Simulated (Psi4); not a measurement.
# SiH3O4 (SMILES [O][Si](O)(O)O) at UB3LYP/6-31G(d) (spherical functions), part 2 of 2

Psi4 1.11. Earlier steps stand in the parts before.

## (3) The quartet, same level

input.in reads:

```
memory 2200 MB

molecule {
  0 4
  O
  Si 1 1.656188
  O 2 1.630607 1 102.21364
  O 2 1.621663 3 116.62692 1 116.34852
  O 2 1.624223 4 106.64247 1 125.36442
  H 3 0.959099 2 117.61851 4 61.98891
  H 4 0.958545 2 116.9402 5 -14.67851
  H 5 0.958009 2 118.21315 4 174.49635
  symmetry c1
  no_reorient
  no_com
}

set globals {
  reference uks
  puream true
  e_convergence 1e-09
  d_convergence 1e-08
  scf_type pk
  dft_radial_points 99
  dft_spherical_points 590
  maxiter 100
}

result, w = gradient("b3lyp/6-31G*", return_wfn=True)
```

Launch:

```sh
$ psi4 -i input.in -o input.out -n 1
```

input.out:

```text
Psi4 1.11 release

gradient() will perform analytic gradient computation.

   => Loading Basis Set <=

    Name: 6-31G*
    Role: ORBITAL
    Keyword: BASIS

         ---------------------------------------------------------
                                   SCF
                              UKS Reference
                        1 Threads,   2098 MiB Core
         ---------------------------------------------------------

  ==> Geometry <==

    Molecular point group: c1
    Full point group: C1

    Geometry (in Angstrom), charge = 0, multiplicity = 4:

       Center              X                  Y                   Z               Mass
    ------------   -----------------  -----------------  -----------------  -----------------
         O           -0.000669795056     0.016726982301    -1.656603123178    15.994914619570
         SI          -0.000669795056     0.016726982301    -0.000415123178    27.976926534650
         O           -0.000669795056    -1.576972138122     0.344551979617    15.994914619570
         O           -1.299739834323     0.863190067095     0.474672410577    15.994914619570
         O            1.285851854355     0.693119484400     0.724468027703    15.994914619570
         H           -0.691304792281    -2.116289347638    -0.045359728246     1.007825032230
         H           -1.187255941197     1.444902973919     1.228174888905     1.007825032230
         H            2.138826634767     0.269511160403     0.620683366498     1.007825032230

  Running in c1 symmetry.

  Rotational constants: A =      0.14695  B =      0.13831  C =      0.12494 [cm^-1]
  Rotational constants: A =   4405.42427  B =   4146.34914  C =   3745.55426 [MHz]
  Nuclear repulsion =  257.364151593250540

  Charge       = 0
  Multiplicity = 4
  Electrons    = 49
  Nalpha       = 26
  Nbeta        = 23

  ==> Algorithm <==

  SCF Algorithm Type is PK.
  DIIS enabled.
  MOM disabled.
  Fractional occupation disabled.
  Guess Type is SAD.
  Energy threshold   = 1.00e-09
  Density threshold  = 1.00e-08
  Integral threshold = 1.00e-12

  ==> Primary Basis <==

  Basis Set: 6-31G*
    Blend: 6-31G*
    Number of shells: 38
    Number of basis functions: 80
    Number of Cartesian functions: 85
    Spherical Harmonics?: true
    Max angular momentum: 2

  ==> DFT Potential <==

   => LibXC <=

    Version 7.1.2

   => Composite Functional: B3LYP <=

    B3LYP Hyb-GGA Exchange-Correlation Functional

    Deriv               =              1
    GGA                 =           TRUE
    Meta                =          FALSE

    Exchange Hybrid     =           TRUE
    MP2 Hybrid          =          FALSE

   => Exchange Functionals <=

    0.0800   Slater exchange
    0.7200         Becke 88

   => Exact (HF) Exchange <=

    0.2000               HF

   => Correlation Functionals <=

    0.1900   Vosko, Wilk & Nusair (VWN5_RPA)
    0.8100   Lee, Yang & Parr

   => LibXC Density Thresholds  <==

    XC_HYB_GGA_XC_B3LYP:  1.00E-15

   => Molecular Quadrature <=

    Radial Scheme          =       TREUTLER
    Pruning Scheme         =           NONE
    Nuclear Scheme         =       TREUTLER

    Blocking Scheme        =         OCTREE
    BS radius alpha        =              1
    Pruning alpha          =              1
    Radial Points          =             99
    Spherical Points       =            590
    Total Points           =         445464
    Total Blocks           =           3197
    Max Points             =            256
    Max Functions          =             78
    Weights Tolerance      =       1.00E-15

  ==> Integral Setup <==

  Using in-core PK algorithm.
   Calculation information:
      Number of atoms:                   8
      Number of AO shells:              38
      Number of primitives:             99
      Number of atomic orbitals:        85
      Number of basis functions:        80

      Integral cutoff                 1.00e-12
      Number of threads:                 1

  Performing in-core PK
  Using 10500840 doubles for integral storage.
  We computed 255050 shell quartets total.
  Whereas there are 274911 unique shell quartets.

  ==> DiskJK: Disk-Based J/K Matrices <==

    J tasked:                  Yes
    K tasked:                  Yes
    wK tasked:                  No
    Memory [MiB]:              725
    Schwarz Cutoff:          1E-12

  Cached 100.0% of DFT collocation blocks in 0.829 [GiB].

  Minimum eigenvalue in the overlap matrix is 3.0761929554E-02.
  Reciprocal condition number of the overlap matrix is 7.6867931546E-03.
    Using symmetric orthogonalization.

  ==> Pre-Iterations <==

  SCF Guess: Superposition of Atomic Densities via on-the-fly atomic UHF (no occupation information).

   -------------------------
    Irrep   Nso     Nmo
   -------------------------
     A         80      80
   -------------------------
    Total      80      80
   -------------------------

  ==> Iterations <==

                        Total Energy        Delta E     RMS |[F,P]|

   @UKS iter SAD:  -591.53504451764525   -5.91535e+02   0.00000e+00
   @UKS iter   1:  -591.47713422970833    5.79103e-02   1.38649e-02 DIIS/ADIIS
   @UKS iter   2:  -589.28271289217560    2.19442e+00   2.99934e-02 DIIS/ADIIS
   @UKS iter   3:  -591.82208139633553   -2.53937e+00   6.68255e-03 DIIS/ADIIS
   @UKS iter   4:  -591.69842363309908    1.23658e-01   9.29861e-03 DIIS/ADIIS
   @UKS iter   5:  -591.97638980429758   -2.77966e-01   1.24814e-03 DIIS/ADIIS
   @UKS iter   6:  -591.97272176736078    3.66804e-03   1.71500e-03 DIIS/ADIIS
   @UKS iter   7:  -591.98162831860566   -8.90655e-03   1.39142e-04 DIIS/ADIIS
   @UKS iter   8:  -591.98174362841507   -1.15310e-04   6.30131e-05 DIIS
   @UKS iter   9:  -591.98179922856389   -5.56001e-05   1.15876e-04 DIIS/ADIIS
   @UKS iter  10:  -591.98185283545843   -5.36069e-05   6.59691e-05 DIIS
   @UKS iter  11:  -591.98193528062131   -8.24452e-05   5.86442e-05 DIIS
   @UKS iter  12:  -591.98201715056985   -8.18699e-05   5.38682e-05 DIIS
   @UKS iter  13:  -591.98216306054508   -1.45910e-04   4.88131e-05 DIIS
   @UKS iter  14:  -591.98225810132294   -9.50408e-05   3.64971e-05 DIIS
   @UKS iter  15:  -591.98229201314223   -3.39118e-05   1.54407e-05 DIIS
   @UKS iter  16:  -591.98230496569397   -1.29526e-05   1.29469e-05 DIIS
   @UKS iter  17:  -591.98230896723624   -4.00154e-06   1.46556e-05 DIIS
   @UKS iter  18:  -591.98231492413106   -5.95689e-06   1.32082e-05 DIIS
   @UKS iter  19:  -591.98232054683160   -5.62270e-06   1.46584e-05 DIIS
   @UKS iter  20:  -591.98233068979835   -1.01430e-05   1.45157e-05 DIIS
   @UKS iter  21:  -591.98233281742932   -2.12763e-06   4.81648e-06 DIIS
   @UKS iter  22:  -591.98233419248652   -1.37506e-06   4.20540e-06 DIIS
   @UKS iter  23:  -591.98233437964893   -1.87162e-07   3.12863e-06 DIIS
   @UKS iter  24:  -591.98233436724684    1.24021e-08   2.26053e-06 DIIS
   @UKS iter  25:  -591.98233443187041   -6.46236e-08   9.01693e-07 DIIS
   @UKS iter  26:  -591.98233444441234   -1.25419e-08   7.08895e-07 DIIS
   @UKS iter  27:  -591.98233445388564   -9.47330e-09   5.05914e-07 DIIS
   @UKS iter  28:  -591.98233445704489   -3.15924e-09   3.91655e-07 DIIS
   @UKS iter  29:  -591.98233445845972   -1.41483e-09   1.14216e-07 DIIS
   @UKS iter  30:  -591.98233445861854   -1.58821e-10   5.80508e-08 DIIS
   @UKS iter  31:  -591.98233445863343   -1.48930e-11   2.46017e-08 DIIS
   @UKS iter  32:  -591.98233445866140   -2.79670e-11   8.32125e-09 DIIS
  Energy and wave function converged.

  ==> Post-Iterations <==

   Electrons on quadrature grid:
      Nalpha   =   25.9999991196 ; deviation = -8.804e-07
      Nbeta    =   22.9999996945 ; deviation = -3.055e-07
      Ntotal   =   48.9999988141 ; deviation = -1.186e-06

   @Spin Contamination Metric:   1.300890208E-02
   @S^2 Expected:                3.750000000E+00
   @S^2 Observed:                3.763008902E+00
   @S   Expected:                1.500000000E+00
   @S   Observed:                1.500000000E+00

    Orbital Energies [Eh]
    ---------------------

    Alpha Occupied:

       1A    -66.219257     2A    -19.300520     3A    -19.224111
       4A    -19.197593     5A    -19.182451     6A     -5.367529
       7A     -3.726597     8A     -3.726038     9A     -3.725860
      10A     -1.104029    11A     -1.069532    12A     -1.058848
      13A     -1.039984    14A     -0.625947    15A     -0.578966
      16A     -0.563049    17A     -0.508795    18A     -0.495756
      19A     -0.465500    20A     -0.440083    21A     -0.420793
      22A     -0.410094    23A     -0.403933    24A     -0.388122
      25A     -0.371244    26A     -0.039958

    Alpha Virtual:

      27A      0.044170    28A      0.050598    29A      0.092758
      30A      0.137909    31A      0.142911    32A      0.159351
      33A      0.259243    34A      0.281617    35A      0.312523
      36A      0.328657    37A      0.517252    38A      0.571878
      39A      0.769042    40A      0.771353    41A      0.778122
      42A      0.817768    43A      0.847692    44A      0.885892
      45A      0.907392    46A      0.914306    47A      0.927856
      48A      0.945952    49A      0.954491    50A      0.970602
      51A      1.025603    52A      1.037719    53A      1.075046
      54A      1.150340    55A      1.170149    56A      1.205736
      57A      1.374353    58A      1.413711    59A      1.438404
      60A      1.559220    61A      1.645657    62A      1.659557
      63A      1.662476    64A      1.669219    65A      1.683065
      66A      1.704241    67A      1.710701    68A      1.721549
      69A      1.902917    70A      1.963549    71A      2.008538
      72A      2.025190    73A      2.075541    74A      2.369192
      75A      2.383488    76A      2.440151    77A      2.479786
      78A      2.627835    79A      2.670283    80A      2.692779

    Beta Occupied:

       1A    -66.218895     2A    -19.265282     3A    -19.209289
       4A    -19.188223     5A    -19.175569     6A     -5.366826
       7A     -3.726435     8A     -3.725847     9A     -3.725570
      10A     -1.064320    11A     -1.033749    12A     -1.020864
      13A     -0.978389    14A     -0.612832    15A     -0.564864
      16A     -0.553137    17A     -0.470616    18A     -0.425646
      19A     -0.402590    20A     -0.394798    21A     -0.365972
      22A     -0.360002    23A     -0.345650

    Beta Virtual:

      24A     -0.268988    25A     -0.253255    26A      0.021492
      27A      0.074731    28A      0.077106    29A      0.115822
      30A      0.157278    31A      0.162728    32A      0.177986
      33A      0.272025    34A      0.290288    35A      0.319631
      36A      0.336086    37A      0.529764    38A      0.591636
      39A      0.785340    40A      0.786799    41A      0.788932
      42A      0.835516    43A      0.880752    44A      0.905582
      45A      0.927834    46A      0.935192    47A      0.963476
      48A      0.971784    49A      0.974809    50A      0.988619
      51A      1.041276    52A      1.062446    53A      1.102030
      54A      1.159949    55A      1.185023    56A      1.215609
      57A      1.410762    58A      1.431653    59A      1.451695
      60A      1.577462    61A      1.676297    62A      1.685687
      63A      1.698581    64A      1.714927    65A      1.727031
      66A      1.728042    67A      1.745708    68A      1.762772
      69A      1.925515    70A      1.984464    71A      2.034746
      72A      2.046192    73A      2.099021    74A      2.388662
      75A      2.397392    76A      2.453760    77A      2.492810
      78A      2.653784    79A      2.683593    80A      2.700687

    Final Occupation by Irrep:
              A
    DOCC [    23 ]
    SOCC [     3 ]
    NA   [    26 ]
    NB   [    23 ]

  @UKS Final Energy:  -591.98233445866140

   => Energetics <=

    Nuclear Repulsion Energy =            257.3641515932505399
    One-Electron Energy =               -1328.2025291623817793
    Two-Electron Energy =                 524.4517410305803651
    DFT Exchange-Correlation Energy =     -45.5956979201103820
    Empirical Dispersion Energy =           0.0000000000000000
    VV10 Nonlocal Energy =                  0.0000000000000000
    Total Energy =                       -591.9823344586613985

  UHF NO Occupations:
  HONO-2 :   24  A 1.0000000
  HONO-1 :   25  A 1.0000000
  HONO-0 :   26  A 1.0000000
  LUNO+0 :   27  A 0.0028480
  LUNO+1 :   28  A 0.0014786
  LUNO+2 :   29  A 0.0010483
  LUNO+3 :   30  A 0.0005121

Computation Completed

Properties will be evaluated at   0.000000,   0.000000,   0.000000 [a0]

Properties computed using the SCF density matrix

 Multipole Moments:

 ------------------------------------------------------------------------------------
     Multipole            Electronic (a.u.)      Nuclear  (a.u.)        Total (a.u.)
 ------------------------------------------------------------------------------------

 L = 1.  Multiply by 2.5417464519 to convert [e a0] to [Debye]
 Dipole X            :         -0.0493144            0.2439036            0.1945891
 Dipole Y            :          0.3444454           -0.3764000           -0.0319546
 Dipole Z            :         -1.6254457            1.6901732            0.0647275
 Magnitude           :                                                    0.2075468

 ------------------------------------------------------------------------------------

	total time  =         81 seconds =       1.35 minutes

         ------------------------------------------------------------
                                   SCF GRAD
         ------------------------------------------------------------

  ==> Geometry <==

    Molecular point group: c1
    Full point group: C1

    Geometry (in Angstrom), charge = 0, multiplicity = 4:

       Center              X                  Y                   Z               Mass
    ------------   -----------------  -----------------  -----------------  -----------------
         O           -0.000669795056     0.016726982301    -1.656603123178    15.994914619570
         SI          -0.000669795056     0.016726982301    -0.000415123178    27.976926534650
         O           -0.000669795056    -1.576972138122     0.344551979617    15.994914619570
         O           -1.299739834323     0.863190067095     0.474672410577    15.994914619570
         O            1.285851854355     0.693119484400     0.724468027703    15.994914619570
         H           -0.691304792281    -2.116289347638    -0.045359728246     1.007825032230
         H           -1.187255941197     1.444902973919     1.228174888905     1.007825032230
         H            2.138826634767     0.269511160403     0.620683366498     1.007825032230

  Nuclear repulsion =  257.364151593250540

  ==> Basis Set <==

  Basis Set: 6-31G*
    Blend: 6-31G*
    Number of shells: 38
    Number of basis functions: 80
    Number of Cartesian functions: 85
    Spherical Harmonics?: true
    Max angular momentum: 2

  ==> DirectJKGrad: Integral-Direct SCF Gradients <==

    Gradient:                    1
    J tasked:                  Yes
    K tasked:                  Yes
    wK tasked:                  No
    Integrals threads:           1
    Schwarz Cutoff:          1E-12

  ==> DFT Potential <==

   => LibXC <=

    Version 7.1.2

   => Composite Functional: B3LYP <=

    B3LYP Hyb-GGA Exchange-Correlation Functional

    Deriv               =              1
    GGA                 =           TRUE
    Meta                =          FALSE

    Exchange Hybrid     =           TRUE
    MP2 Hybrid          =          FALSE

   => Exchange Functionals <=

    0.0800   Slater exchange
    0.7200         Becke 88

   => Exact (HF) Exchange <=

    0.2000               HF

   => Correlation Functionals <=

    0.1900   Vosko, Wilk & Nusair (VWN5_RPA)
    0.8100   Lee, Yang & Parr

   => LibXC Density Thresholds  <==

    XC_HYB_GGA_XC_B3LYP:  1.00E-15

   => Molecular Quadrature <=

    Radial Scheme          =       TREUTLER
    Pruning Scheme         =           NONE
    Nuclear Scheme         =       TREUTLER

    Blocking Scheme        =         OCTREE
    BS radius alpha        =              1
    Pruning alpha          =              1
    Radial Points          =             99
    Spherical Points       =            590
    Total Points           =         445464
    Total Blocks           =           3197
    Max Points             =            256
    Max Functions          =             78
    Weights Tolerance      =       1.00E-15

  -Total Gradient:
     Atom            X                  Y                   Z
    ------   -----------------  -----------------  -----------------
       1       -0.007183125243    -0.001463264240     0.042146442482
       2       -0.002284883189    -0.009849788889    -0.035973642077
       3       -0.041912259124     0.009371511209    -0.022368237383
       4        0.034897591905     0.011609216307     0.022437770577
       5        0.005976905480    -0.032392995426    -0.003442525801
       6        0.045450651628     0.033987712984     0.023155089183
       7       -0.005645733776    -0.027732886571    -0.028938209224
       8       -0.029269379615     0.016484890922     0.003002391236

	total time  =          9 seconds =       0.15 minutes

    Psi4 run time: 0:01:30.59
```

It took 93 s on 1 thread of AMD EPYC 7R43 (Zen 3), shared host; peak memory 1.2 GiB.

## (4) Results

This closing draws on all 2 parts.

Level: UB3LYP/6-31G* (spherical functions).

| quantity | value |
| --- | --- |
| doublet: total energy | -592.27043 Eh |
| doublet: dipole moment | 1.76 D |
| doublet: HOMO energy (highest over α and β) | -8.32 eV |
| doublet: LUMO energy (lowest over α and β) | -4.73 eV |
| doublet: ⟨S²⟩ | 0.753 |
| doublet: largest force on an atom | 0.678 eV/Å |
| quartet: total energy | -591.98233 Eh |
| quartet: dipole moment | 0.53 D |
| quartet: HOMO energy (highest over α and β) | -1.09 eV |
| quartet: ⟨S²⟩ | 3.763 |
| quartet: largest force on an atom | 3.152 eV/Å |
| vertical energy of the quartet above the doublet | 7.839 eV |

What this shows: At this shape the quartet lies 7.84 eV (756 kJ/mol) above the doublet. The largest force (doublet) is 0.68 eV/Å: the shape isn't a stationary point for this species at this level.
